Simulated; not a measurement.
# BiBO6: a trial structure relaxed, part 3 of 3

Aim: relax BiBO6 from this start, KAsF6 type (R-3m, No. 166), and see where it ends.

DFT PBE, scalar-relativistic, plane waves, PAW.

**5. Changed: ecutrho_ratio 6, n_extra_bands 2**

The input, input.yaml:

```yaml
crystal:
  lattice:
    - [3.1158856992, 1.7989574472, 2.311664475]
    - [-3.1158856992, 1.7989574472, 2.311664475]
    - [0.0, -3.5979148944, 2.3116644749]
  atoms:
    - { symbol: B, position: [0.5, 0.5, 0.5] }
    - { symbol: Bi, position: [0.0, 0.0, 0.0] }
    - { symbol: O, position: [0.2299357638, 0.2299357638, 0.5644628306] }
    - { symbol: O, position: [0.5644628306, 0.2299357638, 0.2299357638] }
    - { symbol: O, position: [0.2299357638, 0.5644628306, 0.2299357638] }
    - { symbol: O, position: [0.4355371694, 0.7700642362, 0.7700642362] }
    - { symbol: O, position: [0.7700642362, 0.7700642362, 0.4355371694] }
    - { symbol: O, position: [0.7700642362, 0.4355371694, 0.7700642362] }
basis:
  ecutwfc: 420
  ecutrho_ratio: 6
kpoints:
  mp_grid: { grid: [12, 12, 12] }
hamiltonian:
  xc: pbe
scf:
  occupations: { method: gaussian, width: 0.1 }
  n_extra_bands: 2
output:
  forces: true
  eigenvalues: true
  stress: true
```

On the command line:

```sh
dft run input.yaml --threads 1 --pin off --max-ram 2560MiB --backend cpu --events-out ev --progress --plain --runs-dir out
```

Log, shortened:

```text
Warning: RAYON_NUM_THREADS=1 ignored (pool sized by the plan → 1); use --threads N
scf.n_extra_bands = 2 over 27 filled bands (N_el = 54.0): the run solves 29 bands
[...]
Pseudopotentials: kind: paw
Pseudopotential: B, paw, valence charge 3, recommended cutoff 420 eV (normal), B.paw
Pseudopotential: Bi, paw, valence charge 15, recommended cutoff 420 eV (normal), Bi.paw
Pseudopotential: O, paw, valence charge 6, recommended cutoff 420 eV (normal), O.paw
[...]
  atom   5  O     -0.00425965     0.00245931    -0.00010878
  atom   6  O     -0.00425965    -0.00245931     0.00010878
  atom   7  O      0.00000000     0.00491862     0.00010878
  atom   8  O      0.00425965    -0.00245931     0.00010878
[...]
--- Stress (GPa, compression-positive) ---
       -0.014442       0.000000       0.000000
        0.000000      -0.014442      -0.000000
        0.000000      -0.000000       0.039943
  P = ⅓ Tr σ = 0.0037 GPa (0.037 kbar)
--- Band table (eV; the first three rows and the last of 189) ---
[...]
```

Wall time 17 s (1 thread of Intel Xeon Platinum 8488C (Sapphire Rapids), shared host); peak memory 0.63 GiB.

```csv
run,ending,energy change,pressure (GPa),gap (eV),force (eV/Å),cycles,time
step 4,converged,0,0.0,0.00,0.00,-,1.9 min
variant,converged,0.0 meV/atom,0.0,0.00,0.00,7,17 s
```

Changing the numerical grids and band count leaves the energy as it was (0.0 meV/atom).

**6. Results**

What follows sums up all 3 parts. Changes of volume or cell count from the first structure of part 1.

Formation energies count from the elements, computed with the same settings in runs not shown here.

| quantity | value |
| --- | --- |
| cell (conventional) | a = 6.232 Å, b = 6.232 Å, c = 6.935 Å, α = 90.00°, β = 90.00°, γ = 120.00° |
| space group | R-3m (No. 166) |
| volume | 9.72 Å³/atom |
| gap on the mesh | none (metal) |
| formation energy from the elements | -0.034 eV/atom |

What this shows: The space group stayed R-3m, and from the first guess the volume went from 9.56 to 9.72 Å³/atom. With -0.03 eV/atom it lies under the elements, which doesn't yet make it stable against other compounds of them. The runs treat Bi without spin-orbit coupling. Where forces pass 15 eV/Å atoms stand far too close, the PAW spheres overlap strongly and those numbers are rough.
